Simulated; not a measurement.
# SrCd2Ge2: the cost of one run

Program: an electronic-structure code. Level of theory: DFT PBE, scalar-relativistic, plane waves, PAW. These are calculated values, not measurements.

### 1 The structure to begin with

The structure is tetragonal, space group P4mm (No. 99). The conventional cell has a = 4.560 Å, b = 4.560 Å, c = 30.362 Å, α = 90.00°, β = 90.00°, γ = 90.00°. Ge (site symmetry 4mm) has 4 Cd at 2.81 Å as nearest neighbours. Cd (site symmetry 2mm) is surrounded by 4 Ge at 2.81 Å and 4 Cd at 3.22 Å. Around Ge (site symmetry 4mm) lie 1 Ge at 2.54 Å and 4 Cd at 2.81 Å. Around Sr (site symmetry 4mm) lie 8 Ge at 3.46 Å and 8 Cd at 3.69 Å. Around Sr (site symmetry 4mm) lie 4 Ge at 3.46 Å and 4 Cd at 3.69 Å.

As a file:

```cif
data_structure
_symmetry_space_group_name_H-M 'P 1'
_symmetry_Int_Tables_number 1
_cell_length_a 4.5600
_cell_length_b 4.5600
_cell_length_c 30.3623
_cell_angle_alpha 90.000
_cell_angle_beta 90.000
_cell_angle_gamma 90.000
_cell_volume 631.34
loop_
_atom_site_label
_atom_site_type_symbol
_atom_site_fract_x
_atom_site_fract_y
_atom_site_fract_z
_atom_site_occupancy
Ge1 Ge 0.50000 0.50000 0.32936 1
Cd1 Cd 0.50000 0.00000 0.38336 1
Cd2 Cd 0.00000 0.50000 0.38336 1
Ge2 Ge 0.00000 0.00000 0.43737 1
Sr1 Sr 0.50000 0.50000 0.47912 1
Ge3 Ge 0.00000 0.00000 0.52088 1
Cd3 Cd 0.00000 0.50000 0.57488 1
Cd4 Cd 0.50000 0.00000 0.57488 1
Ge4 Ge 0.50000 0.50000 0.62889 1
Sr2 Sr 0.00000 0.00000 0.67064 1
```

Slab cut from the bulk at the bulk's listed lattice constants, lower half held.

### 2 Relaxing the atoms

File input.yaml:

```yaml
crystal:
  lattice:
    - [4.56, 0.0, 0.0]
    - [0.0, 4.56, 0.0]
    - [0.0, 0.0, 30.3623298548]
  atoms:
    - { symbol: Ge, position: [0.5, 0.5, 0.3293554891] }
    - { symbol: Cd, position: [0.5, 0.0, 0.3833641883] }
    - { symbol: Cd, position: [0.0, 0.5, 0.3833641883] }
    - { symbol: Ge, position: [0.0, 0.0, 0.4373728874] }
    - { symbol: Sr, position: [0.5, 0.5, 0.4791242927] }
    - { symbol: Ge, position: [0.0, 0.0, 0.5208757073] }
    - { symbol: Cd, position: [0.0, 0.5, 0.5748844065] }
    - { symbol: Cd, position: [0.5, 0.0, 0.5748844065] }
    - { symbol: Ge, position: [0.5, 0.5, 0.6288931056] }
    - { symbol: Sr, position: [0.0, 0.0, 0.6706445109] }
basis:
  ecutwfc: 420.0
  fft_grid_basis: typed
kpoints:
  mp_grid: { grid: [6, 6, 1] }
hamiltonian:
  xc: pbe
  pseudopotentials: { kind: paw }
scf:
  occupations: { method: gaussian, width: 0.1 }
output:
  forces: true
  eigenvalues: true
efield:
  axis: 3
  dipole_correction: true
  ramp_width: 0.04
relax:
  adjacent_minimum: "off"
  f_tol: 0.04
  max_steps: 40
  constraints: [{ sites: [0, 1, 2, 3, 4] }]
```

Run with:

```
$ dft run input.yaml --threads 2 --pin off --max-ram 4423MiB --backend cpu --events-out ev --progress --plain --runs-dir out
```

What time and memory should one allow on 2 threads of Arm Neoverse N1, shared host?

About 4.8 min, with a peak of 1.2 GiB.
